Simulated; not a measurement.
# ClFH4OW: molecular dynamics, part 2 of 2

The plan is to follow the molecule's vibrations and see whether its bonds hold. The start is relaxed first. Runs: 150 steps of 0.25 fs under a Langevin thermostat at 300 K; 150 steps of 1 fs at constant energy, with velocities drawn for 300 K.

RKS PBE0/def2-SVP.

## Step 7: Run 2

150 steps of 1 fs at constant energy, with velocities drawn for 300 K, starting from the last frame of an earlier run, with new velocities. H is given a mass of 2.014 u.

Input file input.yaml:

```yaml
crystal:
  periodic: [false, false, false]
  atoms:
    - { symbol: W, position_ang: [-0.329066, -0.271095, -0.270403] }
    - { symbol: H, position_ang: [-0.047572, -0.145112, 1.369234] }
    - { symbol: H, position_ang: [1.166989, -0.104109, 0.361725] }
    - { symbol: H, position_ang: [0.287291, 1.177388, 0.380248] }
    - { symbol: Cl, position_ang: [-2.437019, 0.415903, 0.258096] }
    - { symbol: O, position_ang: [0.010336, -2.086886, 0.016608] }
    - { symbol: H, position_ang: [0.564372, -2.486601, 0.674782] }
    - { symbol: F, position_ang: [0.304222, 0.31365, -1.919726] }
basis:
  gaussian: { orbitals: def2-SVP }
hamiltonian:
  xc: pbe0
md:
  timestep: 1.0
  n_steps: 150
  ensemble: nve
  temperature: 300.0
  initial_velocities: maxwell_boltzmann
  seed: 685062
  masses: [{ species: H, mass: 2.014 }]
```

On the command line:

```bash
$ dft run input.yaml --threads 1 --pin off --max-ram 2048MiB --backend cpu --events-out ev --progress --plain --runs-dir out
```

Standard output, shortened:

```text
Warning: RAYON_NUM_THREADS=1 ignored (pool sized by the plan → 1); use --threads N
[...]
Functional definition: PBE0
[...]
1022 factors; integrals over basis functions are off by at most 4.5e-4 eV
[...]
mean field -19162.39828241 eV, -704.2051481383 hartree, gradient 3.6e-5 eV, S^2 0.000000; 0 other end points of the search recorded, 0 dependent functions left out
[...]
reference -19162.39833018 eV, -704.2051498940 hartree; 26, 26 occupied and 72, 72 virtual orbitals, 1022 factors
md step     0: t =     0.00 fs  T =   300.0 K  F+E_penalty+E_count = -19162.39828241 eV  E_kin = 0.232668 eV  conserved = -19162.16561441 eV  (31 SCF iters)
[...]
md step    19: t =    19.00 fs  T =   124.6 K  F+E_penalty+E_count = -19162.26164273 eV  E_kin = 0.096640 eV  conserved = -19162.16500257 eV  (34 SCF iters)
[...]
md step    38: t =    38.00 fs  T =   226.0 K  F+E_penalty+E_count = -19162.34136116 eV  E_kin = 0.175291 eV  conserved = -19162.16607052 eV  (34 SCF iters)
[...]
md step    57: t =    57.00 fs  T =   207.6 K  F+E_penalty+E_count = -19162.32702347 eV  E_kin = 0.161025 eV  conserved = -19162.16599857 eV  (36 SCF iters)
[...]
md step    74: t =    74.00 fs  T =   157.1 K  F+E_penalty+E_count = -19162.28773401 eV  E_kin = 0.121822 eV  conserved = -19162.16591153 eV  (35 SCF iters)
md step    75: t =    75.00 fs  T =   134.1 K  F+E_penalty+E_count = -19162.26946336 eV  E_kin = 0.104021 eV  conserved = -19162.16544247 eV  (35 SCF iters)
```

## Step 8: More of the same log: dynamics from the last frame of an earlier run

The log, continued, shortened:

```text
md step    76: t =    76.00 fs  T =   116.5 K  F+E_penalty+E_count = -19162.25534328 eV  E_kin = 0.090355 eV  conserved = -19162.16498815 eV  (35 SCF iters)
[...]
md step    94: t =    94.00 fs  T =   267.9 K  F+E_penalty+E_count = -19162.37319283 eV  E_kin = 0.207775 eV  conserved = -19162.16541831 eV  (35 SCF iters)
[...]
md step   112: t =   112.00 fs  T =   190.4 K  F+E_penalty+E_count = -19162.31299240 eV  E_kin = 0.147633 eV  conserved = -19162.16535950 eV  (36 SCF iters)
[...]
md step   130: t =   130.00 fs  T =   306.6 K  F+E_penalty+E_count = -19162.40343897 eV  E_kin = 0.237756 eV  conserved = -19162.16568319 eV  (32 SCF iters)
[...]
md step   148: t =   148.00 fs  T =   194.3 K  F+E_penalty+E_count = -19162.31643221 eV  E_kin = 0.150704 eV  conserved = -19162.16572839 eV  (32 SCF iters)
[...]
md step   150: t =   150.00 fs  T =   267.6 K  F+E_penalty+E_count = -19162.37391563 eV  E_kin = 0.207564 eV  conserved = -19162.16635185 eV  (32 SCF iters)
Total energy: -19162.37396309 eV, -704.2042544201 hartree
Atom 0 at    -0.320593    -0.258036    -0.279455 Å, force    -2.084115    -1.434009     0.016337 eV/Å
Atom 1 at    -0.147592    -0.211068     1.389263 Å, force     0.139929     0.222727    -0.004239 eV/Å
Atom 2 at     1.166937    -0.159584     0.377642 Å, force     0.654808     0.246540     0.081174 eV/Å
Atom 3 at     0.114740     1.209288     0.370876 Å, force     0.326175     0.028123     0.026155 eV/Å
Atom 4 at    -2.471655     0.380795     0.307958 Å, force     0.511764    -0.069347    -0.179688 eV/Å
Atom 5 at    -0.059889    -2.106719     0.034282 Å, force     0.203622     0.951429    -0.183293 eV/Å
Atom 6 at     0.574960    -2.442766     0.675667 Å, force    -0.062491    -0.252132     0.125551 eV/Å
Atom 7 at     0.373775     0.274337    -1.942969 Å, force     0.310307     0.306669     0.118004 eV/Å
Dipole moment:     0.170064    -0.403217     0.112581 e Å
```

Run time: 12 min. Hardware: 1 thread of Arm Neoverse V2, shared host; peak memory 0.21 GiB.

## Step 9: The trajectory

One step in 11; energies are changes from step 0:

| time (fs) | T (K) | potential energy change (meV/atom) | total energy change (meV/atom) |
| --- | --- | --- | --- |
| 0.0 | 300 | 0.0 | 0.00 |
| 11.0 | 199 | 9.8 | 0.00 |
| 22.0 | 181 | 11.5 | -0.05 |
| 33.0 | 257 | 4.1 | -0.07 |
| 44.0 | 217 | 8.0 | -0.07 |
| 55.0 | 190 | 10.6 | 0.00 |
| 66.0 | 232 | 6.6 | 0.00 |
| 77.0 | 113 | 18.2 | 0.09 |
| 88.0 | 269 | 3.1 | 0.02 |
| 99.0 | 172 | 12.5 | 0.05 |
| 110.0 | 178 | 11.8 | 0.00 |
| 121.0 | 254 | 4.4 | -0.02 |
| 132.0 | 272 | 2.7 | -0.06 |
| 143.0 | 72 | 22.1 | 0.00 |
| 150.0 | 268 | 3.0 | -0.09 |

time (fs), T (K) and a bar:
```
      0.0        300 #############################
      7.0        249 #######################
     13.0        168 ############
     20.0        142 #########
     26.0        235 #####################
     33.0        257 ########################
     39.0        213 ##################
     46.0        220 ###################
     52.0        184 ##############
     59.0        209 #################
     65.0        220 ###################
     72.0        191 ###############
     78.0        125 #######
     85.0        243 ######################
     91.0        307 ##############################
     98.0        196 ################
    104.0        176 #############
    111.0        181 ##############
    117.0        227 ####################
    124.0        283 ###########################
    130.0        307 ##############################
    137.0        149 ##########
    143.0         72 
    150.0        268 #########################
```

Maxima of the velocity power spectrum (cm⁻¹, relative height; resolution about 440 cm⁻¹): 560 (100), 1500 (30).

## Step 10: Frames from the trajectory

Positions (Å) and forces (eV/Å):

```xyz
8
time_fs=19.0 T=125 dE=0.1366
W    -0.328   -0.279   -0.264   -1.556   -0.440   -1.427
H    -0.088   -0.178    1.372    0.265    0.270    0.196
H     1.190   -0.020    0.230    0.844    0.313    0.408
H    -0.057    1.286    0.305    0.541   -0.307    0.000
Cl   -2.427    0.439    0.247   -0.134   -0.062    0.072
O    -0.008   -2.108    0.071    1.175   -0.004   -0.301
H     0.767   -2.603    0.423   -0.964    0.539    0.042
F     0.311    0.364   -1.955   -0.171   -0.308    1.010
8
time_fs=38.0 T=226 dE=0.0569
W    -0.334   -0.290   -0.268   -0.521    0.687   -0.279
H     0.050    0.013    1.314   -0.111   -0.413    0.331
H     1.196    0.096    0.136    0.700   -0.263    0.331
H     0.190    1.187    0.220   -0.220    0.524    0.145
Cl   -2.430    0.456    0.243   -0.243    0.053    0.197
O     0.055   -2.076    0.026   -0.032   -0.568    0.252
H     0.601   -2.552    0.656    0.251   -0.099    0.120
F     0.296    0.377   -1.871    0.176    0.080   -1.097
8
time_fs=56.0 T=202 dE=0.0758
W    -0.336   -0.285   -0.271    0.672   -1.897   -0.314
H     0.009   -0.239    1.377   -0.166    0.329   -0.123
H     1.270   -0.173    0.255   -0.445    0.419   -0.178
H     0.144    1.177    0.246    0.270    0.526    0.568
Cl   -2.448    0.472    0.251    0.260   -0.138    0.067
O     0.121   -2.118    0.030   -0.823    0.791    0.259
H     0.549   -2.436    0.840    0.185    0.011   -0.385
F     0.296    0.386   -1.905    0.048   -0.041    0.106
8
time_fs=75.0 T=134 dE=0.1288
W    -0.331   -0.293   -0.276   -0.189    1.455    0.385
H    -0.189   -0.205    1.406    0.297   -0.078   -0.217
H     1.251    0.017    0.350   -0.778   -0.348   -0.443
H     0.055    1.081    0.512    0.109    0.711   -0.292
Cl   -2.447    0.475    0.266    0.273   -0.343   -0.195
O     0.057   -2.059    0.064    1.012   -1.309    0.253
H     0.769   -2.374    0.658   -0.740    0.073   -0.263
F     0.310    0.389   -1.940    0.016   -0.162    0.771
8
time_fs=94.0 T=268 dE=0.0251
W    -0.339   -0.284   -0.278    0.948   -0.215    1.305
H     0.016   -0.133    1.355   -0.226    0.109   -0.123
H     1.244    0.071    0.268   -0.617   -0.266   -0.374
H     0.029    1.304    0.202    0.072   -0.597    0.193
Cl   -2.425    0.450    0.268   -0.221   -0.075   -0.008
O     0.053   -2.115    0.065   -0.755    1.356   -0.888
H     0.691   -2.535    0.622    0.647   -0.420    0.717
F     0.337    0.373   -1.872    0.152    0.108   -0.822
8
time_fs=112.0 T=190 dE=0.0853
W    -0.343   -0.280   -0.272    1.692    1.062   -0.844
H     0.041    0.008    1.320   -0.120   -0.328    0.073
H     1.254   -0.062    0.092    0.129    0.180    0.504
H     0.181    1.298    0.205   -0.382   -0.820   -0.123
Cl   -2.424    0.421    0.273   -0.508    0.194    0.259
O     0.058   -2.078    0.033   -0.121   -0.666    0.885
H     0.508   -2.622    0.721   -0.209    0.762   -0.802
F     0.376    0.362   -1.900   -0.481   -0.384    0.049
8
time_fs=131.0 T=293 dE=0.0054
W    -0.326   -0.269   -0.278   -1.415    0.460    0.351
H    -0.138   -0.230    1.395    0.132    0.195   -0.102
H     1.149   -0.080    0.360    0.862   -0.010    0.122
H     0.186    1.187    0.433   -0.248   -0.332   -0.443
Cl   -2.460    0.404    0.295    0.280   -0.086   -0.098
O    -0.019   -2.073    0.038   -0.021   -0.095   -0.369
H     0.607   -2.418    0.673    0.160   -0.331    0.340
F     0.359    0.303   -1.937    0.251    0.200    0.200
8
time_fs=150.0 T=268 dE=0.0244
W    -0.321   -0.258   -0.280   -2.084   -1.434    0.016
H    -0.148   -0.211    1.389    0.140    0.223   -0.004
H     1.167   -0.160    0.378    0.655    0.246    0.081
H     0.115    1.209    0.371    0.326    0.028    0.026
Cl   -2.472    0.381    0.308    0.512   -0.069   -0.180
O    -0.060   -2.107    0.034    0.204    0.951   -0.183
H     0.575   -2.443    0.676   -0.062   -0.252    0.126
F     0.374    0.274   -1.943    0.310    0.307    0.118
```

On run 2: The temperature starts at 300 K and averages 207 K in the second half, where it ranges from 64 to 340 K. The total energy strays from its start by at most 0.11 meV/atom, 0.5 % of the mean kinetic energy, so a step of 1 fs is short enough over this time. The bonds all hold.

## Step 11: Summary of results

This closing draws on all 2 parts.

| quantity | value |
| --- | --- |
| relaxation of the start | 10 moves, 3.260 eV lower |
| run 1: length | 150 steps of 0.25 fs |
| run 1: temperature, first and last step | 262 and 114 K |
| run 1: temperature, second half | mean 133 K, from 93 to 171 K |
| run 1: potential energy, second half | +12 meV/atom from this run's first step |
| run 1: bonds formed or broken | 0 |
| run 2: length | 150 steps of 1 fs |
| run 2: temperature, first and last step | 300 and 268 K |
| run 2: temperature, second half | mean 207 K, from 64 to 340 K |
| run 2: potential energy, second half | +9 meV/atom from this run's first step |
| run 2: largest change of the total energy | 0.11 meV/atom |
| run 2: bonds formed or broken | 0 |

What this shows: Mean temperatures of the second halves: 133 K, 207 K. No bond formed or broke in any run. Averages from a run of 150 fs with 8 atoms are rough. The nuclei move classically, without zero-point motion, which matters most for hydrogen.
